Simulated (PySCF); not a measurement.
# RhF4: ligand-field states, part 2 of 3

PySCF 2.14.0. Atoms count from 0. Earlier steps stand in the parts before.

## Step 5: Ligand-field states: state-averaged CASSCF (angle to the S4 axis at 60°)

The job: settings as JSON, then the geometry in Å.

```
{"job": {"kind": "lf", "basis": {"metal": "x2c-TZVPall", "ligand": "x2c-SVPall"}, "nevpt": true, "reuse": true}, "charge": 0, "metal": "Rh", "open_shell": "d5"}
Rh     0.000000     0.000000     0.000000
F      1.090023     1.090023     0.890000
F     -1.090023    -1.090023     0.890000
F     -1.090023     1.090023    -0.890000
F      1.090023    -1.090023    -0.890000
```

Level: state-averaged CASSCF of the metal d shell, SC-NEVPT2 on the averaged canonical orbitals, state-interaction spin-orbit coupling.

Standard output:

```text
basis functions 119, electrons 81, active (5e, 5o)
start from the orbitals of the previous structure
stage 1: DIIS on the effective Fock matrix, level shift 0.30
cycle   1  E = -5176.8818400977  dE = -5.177e+03  max|g| = 2.327e+00
cycle   2  E = -5178.5571410056  dE = -1.675e+00  max|g| = 3.851e-01
cycle   3  E = -5178.6829305181  dE = -1.258e-01  max|g| = 1.548e-01
cycle   4  E = -5178.6961545709  dE = -1.322e-02  max|g| = 7.435e-02
cycle   5  E = -5178.7036140978  dE = -7.460e-03  max|g| = 3.331e-02
cycle   6  E = -5178.7046790970  dE = -1.065e-03  max|g| = 1.565e-02
cycle   7  E = -5178.7049152488  dE = -2.362e-04  max|g| = 7.851e-03
cycle   8  E = -5178.7049719920  dE = -5.674e-05  max|g| = 3.070e-03
cycle   9  E = -5178.7049833939  dE = -1.140e-05  max|g| = 1.544e-03
cycle  10  E = -5178.7049860357  dE = -2.642e-06  max|g| = 7.914e-04
cycle  11  E = -5178.7049866941  dE = -6.584e-07  max|g| = 3.989e-04
cycle  12  E = -5178.7049868562  dE = -1.621e-07  max|g| = 1.697e-04
cycle  13  E = -5178.7049868973  dE = -4.114e-08  max|g| = 7.405e-05
cycle  14  E = -5178.7049869105  dE = -1.322e-08  max|g| = 3.530e-05
cycle  15  E = -5178.7049869131  dE = -2.554e-09  max|g| = 2.204e-05
cycle  16  E = -5178.7049869140  dE = -9.259e-10  max|g| = 1.382e-05
cycle  17  E = -5178.7049869143  dE = -3.120e-10  max|g| = 9.141e-06
converged average energy = -5178.7049869143

 mult deg   label        CASSCF/cm-1   NEVPT2/cm-1
   2   2   2E                  0.0           0.0
   4   1   4A2              1415.8        4644.2
   4   1   4B2              2845.7        4719.0
   6   1   6A1             -1704.5        7297.5
   2   1   2B2              7050.1        8093.1
   4   2   4E               7988.3       10937.3
   2   1   2B1             10255.3       11912.9
   2   1   2A1             12070.0       12643.4
   2   1   2A2             11127.0       12926.3
   2   1   2B2             13997.6       14287.9
   4   2   4E              12036.7       15931.6
   2   1   2A2             17311.1       16344.8
   4   2   4E              16482.8       18249.4
   2   1   2B2             20121.8       18611.3
   2   2   2E              17746.2       19444.2
   2   1   2B1             19689.3       20743.0
   2   2   2E              19707.0       20896.8
   2   1   2A1             21204.3       21187.5
   4   1   4B2             19965.2       23640.0
   4   1   4A1             19254.5       24187.6
   4   1   4B1             19829.3       24192.4
   4   1   4A1             19737.9       24489.7
   2   2   2E              23539.4       25045.5
   2   2   2E              24790.7       26244.8
   4   1   4B1             25642.8       27145.0
   4   1   4A1             25350.0       27158.1
   2   2   2E              28475.2       28865.8
   2   1   2B1             28679.2       29389.0
   2   2   2E              30591.7       30510.5
   2   2   2E              33325.0       31261.5
   4   1   4A2             30752.7       31329.2
   2   1   2B2             29077.3       31769.2
   2   1   2A1             28726.3       31854.4
   2   1   2A1             30631.5       32661.7
   2   1   2B1             34252.6       33713.6
   2   1   2A2             33250.1       34203.7
   2   1   2B2             34274.3       34697.3
   2   1   2A1             35912.4       35990.1
   4   1   4B1             34169.0       36673.2
   4   2   4E              33222.1       36720.7
   2   1   2B1             38728.6       37855.7
   2   1   2A2             37220.3       38285.4
   2   1   2A1             41175.5       39112.5
   2   1   2B1             36937.4       39148.7
   2   2   2E              38580.0       39517.6
   4   2   4E              39612.1       40658.6
   2   1   2A2             43360.6       41354.6
   2   1   2A1             45620.5       43235.7
   2   1   2B2             44745.1       43501.9
   2   1   2B1             46672.6       43509.4
   4   2   4E              41517.1       43957.9
   2   2   2E              43588.4       45261.4
   2   2   2E              46850.4       46290.6
   2   2   2E              45384.5       46561.6
   4   1   4A2             44227.1       47342.5
   2   1   2A1             48951.3       47525.5
   2   2   2E              49970.7       47596.6
   2   1   2B1             51238.2       49104.9
   2   1   2A1             55749.6       50119.9
   2   2   2E              56318.4       53166.0

spin-orbit levels / cm-1
      0.00  x2  2E 0.93
    725.80  x2  2E 0.88 4A2 0.08
   5130.78  x2  4A2 0.81 6A1 0.14
   5478.43  x2  4A2 0.61 4B2 0.26 6A1 0.08
   5596.92  x2  4B2 0.71 4A2 0.18 2E 0.05
   5677.88  x2  4B2 0.95
   7466.93  x2  6A1 0.68 4E 0.16 2B2 0.14
   8159.03  x2  6A1 0.71 4A2 0.11 4E 0.10
   8476.08  x2  6A1 0.77 4A2 0.15 4E 0.07
   8724.16  x2  2B2 0.66 6A1 0.30
  11539.34  x2  4E 0.93 2A1 0.05
  12041.68  x2  4E 0.87 6A1 0.06 2A1 0.04
  12225.27  x2  4E 0.48 2B1 0.40 6A1 0.07
  12663.48  x2  4E 0.64 2B1 0.22 6A1 0.06
  13226.16  x2  4E 0.55 2B1 0.30 2B2 0.05
  13398.69  x2  2A1 0.62 2A2 0.23 4E 0.08
  13796.07  x2  2A2 0.75 2A1 0.19
  14887.09  x2  2B2 0.85 4E 0.10
  15939.12  x2  4E 0.48 2A2 0.43 4E 0.05
  16960.87  x2  4E 0.93 2A1 0.04
  16962.43  x2  4E 0.95
  17249.86  x2  4E 0.86 2B2 0.09
  17716.65  x2  4E 0.49 2A2 0.37 4E 0.11
  18497.62  x2  4E 0.53 2B2 0.43
  19138.50  x2  4E 0.91 2B1 0.04
  19236.72  x2  4E 0.96
  19496.14  x2  4E 0.76 2A2 0.11 2E 0.09
  19971.20  x2  2B2 0.37 4E 0.34 2E 0.22
  20051.64  x2  2E 0.83 2A2 0.05 4E 0.05
  20310.12  x2  2E 0.67 2B2 0.15 4E 0.10
```

Run time: 6.8 s. Hardware: 1 thread of Arm Neoverse V2, shared host; peak memory 0.31 GiB.

Warnings kept with the result: strongly covalent, metal-shell active space is small for this complex.

From this job:

```
             quantity      value
spin-orbit constant ζ  1082 cm⁻¹
```

Powder susceptibility:

```
T (K)  χT (cm³ K/mol)  μ(eff)
    2           0.035    0.53
   20           0.047    0.61
  100           0.104    0.91
  300           0.245    1.40
```

## Step 6: Ligand-field states: state-averaged CASSCF (angle to the S4 axis at 65°)

The job: settings as JSON, then the geometry in Å.

```
{"job": {"kind": "lf", "basis": {"metal": "x2c-TZVPall", "ligand": "x2c-SVPall"}, "nevpt": true, "reuse": true}, "charge": 0, "metal": "Rh", "open_shell": "d5"}
Rh     0.000000     0.000000     0.000000
F      1.140724     1.140724     0.752261
F     -1.140724    -1.140724     0.752261
F     -1.140724     1.140724    -0.752261
F      1.140724    -1.140724    -0.752261
```

With the program's defaults for keys left out, this is: state-averaged CASSCF of the metal d shell, SC-NEVPT2 on the averaged canonical orbitals, state-interaction spin-orbit coupling.

Standard output:

```text
basis functions 119, electrons 81, active (5e, 5o)
start from the orbitals of the previous structure
stage 1: DIIS on the effective Fock matrix, level shift 0.30
cycle   1  E = -5178.1682664219  dE = -5.178e+03  max|g| = 1.078e+00
cycle   2  E = -5178.6560159248  dE = -4.877e-01  max|g| = 1.838e-01
cycle   3  E = -5178.6904932722  dE = -3.448e-02  max|g| = 7.167e-02
cycle   4  E = -5178.6947599987  dE = -4.267e-03  max|g| = 3.049e-02
cycle   5  E = -5178.6957013079  dE = -9.413e-04  max|g| = 1.227e-02
cycle   6  E = -5178.6958860557  dE = -1.847e-04  max|g| = 7.413e-03
cycle   7  E = -5178.6959462623  dE = -6.021e-05  max|g| = 2.950e-03
cycle   8  E = -5178.6959570019  dE = -1.074e-05  max|g| = 1.291e-03
cycle   9  E = -5178.6959595546  dE = -2.553e-06  max|g| = 6.500e-04
cycle  10  E = -5178.6959600933  dE = -5.387e-07  max|g| = 3.249e-04
cycle  11  E = -5178.6959602503  dE = -1.570e-07  max|g| = 1.587e-04
cycle  12  E = -5178.6959603053  dE = -5.495e-08  max|g| = 7.654e-05
cycle  13  E = -5178.6959603183  dE = -1.298e-08  max|g| = 4.107e-05
cycle  14  E = -5178.6959603220  dE = -3.720e-09  max|g| = 2.001e-05
cycle  15  E = -5178.6959603227  dE = -6.867e-10  max|g| = 1.493e-05
cycle  16  E = -5178.6959603230  dE = -3.338e-10  max|g| = 1.021e-05
cycle  17  E = -5178.6959603232  dE = -1.601e-10  max|g| = 6.750e-06
converged average energy = -5178.6959603232

 mult deg   label        CASSCF/cm-1   NEVPT2/cm-1
   2   2   2E                  0.0           0.0
   4   1   4B2             -1549.5          89.4
   4   1   4A2             -1029.5        3062.0
   2   1   2A1              8465.1        8866.3
   2   1   2B1              7962.8       10166.9
   6   1   6A1               454.9       10275.7
   2   1   2B2              9528.9       10502.5
   2   1   2A2              8626.9       10975.3
   4   2   4E               7807.7       11568.2
   2   1   2A2             13709.3       12719.0
   2   1   2B2             13036.6       13973.6
   4   2   4E              12862.3       15869.9
   2   1   2B1             18109.6       18453.9
   2   1   2B2             20546.6       19310.4
   2   1   2A1             19170.5       19455.2
   2   2   2E              18013.3       20965.8
   2   2   2E              19867.9       22053.3
   2   2   2E              21512.3       23655.2
   4   2   4E              20098.9       23736.6
   2   2   2E              23478.6       24552.7
   4   1   4B1             21131.4       25700.3
   4   1   4B2             22068.7       26779.9
   4   1   4A1             21219.5       27024.2
   4   1   4A1             21749.9       27413.5
   2   2   2E              27190.8       27999.5
   4   1   4B1             27446.2       29452.8
   4   1   4A1             27036.5       29810.1
   2   2   2E              32479.1       32937.6
   2   1   2A1             30096.7       33694.3
   2   1   2B1             30376.7       34470.1
   4   1   4A2             33479.6       34540.3
   2   1   2B2             30871.2       34630.7
   2   1   2A1             31465.9       34666.9
   2   1   2A2             33583.6       34771.6
   2   2   2E              36652.7       35613.4
   2   1   2B1             34867.4       35629.9
   2   1   2A1             36405.5       36785.5
   2   1   2B2             36222.1       37390.9
   2   2   2E              39571.0       37409.3
   2   1   2B1             37404.8       38099.5
   4   2   4E              34716.4       39540.3
   2   1   2B1             40958.1       40350.7
   2   1   2A1             42360.6       40955.3
   4   1   4B1             37955.5       42100.4
   2   1   2A2             40839.9       42741.3
   2   1   2A1             45484.1       43656.0
   2   1   2A2             46352.2       44827.5
   4   2   4E              41006.1       44970.0
   2   1   2B2             47123.4       45644.8
   2   1   2B1             49829.9       46923.3
   2   2   2E              44635.7       47976.3
   4   2   4E              47319.2       48840.5
   2   2   2E              47423.7       49368.5
   2   2   2E              51658.1       51633.4
   2   2   2E              51945.7       52965.9
   2   1   2B1             54926.4       53029.5
   2   1   2A1             53926.6       53139.3
   4   1   4A2             50210.3       54493.1
   2   2   2E              55470.1       56085.5
   2   1   2B2             53527.7       57120.9

spin-orbit levels / cm-1
      0.00  x2  2E 0.69 4B2 0.26
    743.37  x2  2E 0.56 4B2 0.33 4A2 0.09
   1585.32  x2  4B2 0.65 2E 0.27 4A2 0.06
   1782.78  x2  4B2 0.73 2E 0.24
   4277.97  x2  4A2 0.90 2E 0.05
   4683.24  x2  4A2 0.82 2E 0.15
   9716.54  x2  2A1 0.81 4E 0.16
  10586.25  x2  6A1 0.38 2B1 0.32 4E 0.25
  11007.42  x2  6A1 0.39 2B2 0.22 2B1 0.19
  11484.57  x2  6A1 0.67 2B1 0.22 2B2 0.04
  11551.64  x2  6A1 0.85 4E 0.08
  11730.79  x2  2B2 0.65 6A1 0.25 2B1 0.07
  12034.97  x2  2A2 0.43 4E 0.40 2A2 0.14
  12292.10  x2  2A2 0.55 4E 0.27 2A2 0.13
  13233.58  x2  4E 0.69 6A1 0.13 2B2 0.12
  13387.77  x2  4E 0.80 2A1 0.10 6A1 0.08
  13907.39  x2  4E 0.68 2B1 0.17 6A1 0.07
  14423.75  x2  2A2 0.63 4E 0.27 4E 0.07
  15484.02  x2  2B2 0.75 4E 0.16 4E 0.06
  17087.18  x2  4E 0.93 2A2 0.05
  17252.31  x2  4E 0.94
  17466.05  x2  4E 0.91
  17650.81  x2  4E 0.84 2B2 0.04 6A1 0.04
  19811.98  x2  2B1 0.91 4E 0.04
  20465.01  x2  2B2 0.84 4E 0.06 4E 0.05
  20679.25  x2  2A1 0.96
  22298.49  x2  2E 0.96
  22574.11  x2  2E 0.96
  23146.80  x2  2E 0.92
  23491.78  x2  2E 0.90 4E 0.03
```

It took 6.8 s on 1 thread of Arm Neoverse V2, shared host; peak memory 0.31 GiB.

Warnings kept with the result: strongly covalent, metal-shell active space is small for this complex.

In short:

```
             quantity      value
spin-orbit constant ζ  1087 cm⁻¹
```

Powder susceptibility:

```
T (K)  χT (cm³ K/mol)  μ(eff)
    2           0.145    1.08
   20           0.165    1.15
  100           0.251    1.42
  300           0.461    1.92
```

## Step 7: Ligand-field states: state-averaged CASSCF (angle to the S4 axis at 72°)

The job: settings as JSON, then the geometry in Å.

```
{"job": {"kind": "lf", "basis": {"metal": "x2c-TZVPall", "ligand": "x2c-SVPall"}, "nevpt": true, "reuse": true}, "charge": 0, "metal": "Rh", "open_shell": "d5"}
Rh     0.000000     0.000000     0.000000
F      1.197047     1.197047     0.550050
F     -1.197047    -1.197047     0.550050
F     -1.197047     1.197047    -0.550050
F      1.197047    -1.197047    -0.550050
```

With the program's defaults for keys left out, this is: state-averaged CASSCF of the metal d shell, SC-NEVPT2 on the averaged canonical orbitals, state-interaction spin-orbit coupling.

Standard output:

```text
basis functions 119, electrons 81, active (5e, 5o)
start from the orbitals of the previous structure
stage 1: DIIS on the effective Fock matrix, level shift 0.30
cycle   1  E = -5177.6366302202  dE = -5.178e+03  max|g| = 1.517e+00
cycle   2  E = -5178.5984655223  dE = -9.618e-01  max|g| = 2.454e-01
cycle   3  E = -5178.6646686323  dE = -6.620e-02  max|g| = 9.363e-02
cycle   4  E = -5178.6719031310  dE = -7.234e-03  max|g| = 4.228e-02
cycle   5  E = -5178.6748342304  dE = -2.931e-03  max|g| = 1.866e-02
cycle   6  E = -5178.6752608086  dE = -4.266e-04  max|g| = 9.576e-03
cycle   7  E = -5178.6753917659  dE = -1.310e-04  max|g| = 4.929e-03
cycle   8  E = -5178.6754257389  dE = -3.397e-05  max|g| = 2.220e-03
cycle   9  E = -5178.6754333962  dE = -7.657e-06  max|g| = 1.240e-03
cycle  10  E = -5178.6754351016  dE = -1.705e-06  max|g| = 5.845e-04
cycle  11  E = -5178.6754356936  dE = -5.920e-07  max|g| = 2.861e-04
cycle  12  E = -5178.6754358821  dE = -1.885e-07  max|g| = 1.904e-04
cycle  13  E = -5178.6754359519  dE = -6.974e-08  max|g| = 1.190e-04
cycle  14  E = -5178.6754359753  dE = -2.345e-08  max|g| = 8.192e-05
cycle  15  E = -5178.6754359847  dE = -9.390e-09  max|g| = 5.974e-05
cycle  16  E = -5178.6754359891  dE = -4.429e-09  max|g| = 4.221e-05
cycle  17  E = -5178.6754359913  dE = -2.108e-09  max|g| = 3.168e-05
cycle  18  E = -5178.6754359923  dE = -1.063e-09  max|g| = 2.504e-05
cycle  19  E = -5178.6754359929  dE = -5.630e-10  max|g| = 1.982e-05
cycle  20  E = -5178.6754359931  dE = -2.483e-10  max|g| = 1.688e-05
cycle  21  E = -5178.6754359933  dE = -1.874e-10  max|g| = 1.404e-05
cycle  22  E = -5178.6754359935  dE = -1.583e-10  max|g| = 1.176e-05
cycle  23  E = -5178.6754359936  dE = -7.640e-11  max|g| = 9.800e-06
converged average energy = -5178.6754359936

 mult deg   label        CASSCF/cm-1   NEVPT2/cm-1
   4   1   4B2                 0.0           0.0
   2   2   2E               7376.3        5974.6
   4   1   4A2              2623.7        6886.0
   2   1   2A1             10777.0        9657.5
   4   2   4E               6481.3        9904.8
   2   1   2B2             12557.9       11434.0
   2   1   2A2             12105.7       13557.1
   2   1   2B1             11854.9       13684.3
   2   1   2A2             16364.2       14604.6
   2   1   2B2             18260.8       18556.4
   2   2   2E              16993.1       19760.7
   2   2   2E              18797.2       20066.0
   6   1   6A1             10635.9       20555.4
   2   1   2B1             19918.4       21291.0
   2   1   2A1             21077.1       21693.3
   2   2   2E              22823.2       24395.9
   4   2   4E              26282.2       28134.0
   2   1   2B1             28084.7       30836.8
   2   1   2A1             31029.9       31374.2
   4   1   4B1             29686.1       32896.2
   2   2   2E              32970.4       33336.1
   2   1   2B2             36631.5       35825.0
   2   2   2E              36005.2       36469.0
   4   1   4A1             30907.1       37049.0
   4   1   4B2             32234.5       37371.8
   4   1   4A1             31889.7       37710.6
   4   2   4E              33314.6       38429.7
   4   1   4B1             37353.8       39400.6
   4   1   4A1             36407.3       39697.0
   2   2   2E              41052.2       39737.2
   2   1   2A2             41588.1       41813.6
   2   1   2B1             43691.7       43272.3
   2   1   2A1             40796.9       44460.9
   2   1   2B2             40648.3       44720.8
   4   1   4A2             44357.4       45307.6
   2   1   2A1             44406.4       45510.5
   4   2   4E              41780.6       46082.4
   2   1   2B2             46233.1       47388.1
   2   1   2B1             48177.3       48283.2
   2   2   2E              46839.8       48501.0
   2   1   2A1             50763.1       48908.9
   2   2   2E              50260.2       49791.9
   2   1   2B1             53352.8       51108.2
   2   1   2A1             52271.1       51539.7
   4   2   4E              48309.2       53403.9
   2   1   2A2             52461.7       54437.8
   2   2   2E              52866.2       55447.1
   2   1   2A2             57542.5       55935.3
   4   1   4B1             50560.1       56299.2
   2   2   2E              55781.9       57385.6
   2   1   2B2             55086.3       57932.8
   2   1   2B2             58636.9       58956.2
   2   2   2E              60749.5       61054.8
   2   2   2E              63485.0       64971.4
   2   1   2B1             65366.0       66740.8
   2   1   2A1             68642.8       68406.4
   2   1   2B1             70587.3       68569.1
   2   1   2A2             69721.4       68640.3
   2   2   2E              69888.9       70029.7
   4   1   4A2             65895.1       70783.9

spin-orbit levels / cm-1
      0.00  x2  4B2 0.97
     62.87  x2  4B2 0.98
   5146.32  x2  2E 0.72 4A2 0.19 2A1 0.04
   5396.05  x2  2E 0.56 4A2 0.40
   7143.15  x2  4A2 0.69 2E 0.22 4E 0.07
   7890.39  x2  4A2 0.55 2E 0.40
   8772.38  x2  4E 0.49 2A1 0.40 4A2 0.08
   9794.10  x2  4E 0.87 2A1 0.07 2A2 0.04
  10087.39  x2  4E 0.89 2B1 0.07
  10257.94  x2  4E 0.89 2B2 0.07
  11158.10  x2  2A1 0.48 4E 0.48
  11550.39  x2  2B2 0.90 4E 0.07
  13656.45  x2  2A2 0.96
  14342.87  x2  2B1 0.88 4E 0.07
  14992.82  x2  2A2 0.90 4E 0.05
  18550.41  x2  2B2 0.84 2E 0.09
  19966.25  x2  2E 0.53 2E 0.39 2A1 0.04
  20033.27  x2  2E 0.86 2E 0.11
  20468.86  x2  2E 0.57 2E 0.40
  20589.25  x2  6A1 0.95
  20725.24  x2  6A1 0.72 2E 0.19 2B2 0.03
  20792.58  x2  2E 0.52 6A1 0.26 2B2 0.08
  20816.85  x2  6A1 0.97
  21529.90  x2  2B1 0.90 2E 0.05
  21968.13  x2  2A1 0.94
  24322.86  x2  2E 0.94
  24964.88  x2  2E 0.95
  27983.83  x2  4E 0.99
  28282.53  x2  4E 0.97
  28521.47  x2  4E 0.95
```

Run time: 7.5 s. Hardware: 1 thread of Arm Neoverse V2, shared host; peak memory 0.31 GiB.

Warnings kept with the result: strongly covalent, metal-shell active space is small for this complex.

From this job:

```csv
quantity,value
spin-orbit constant ζ,1104 cm⁻¹
```

Powder susceptibility:

```csv
T (K),χT (cm³ K/mol),μ(eff)
2,1.059,2.91
20,1.388,3.33
100,1.875,3.87
300,1.964,3.96
```

[end of part 2 of 3]
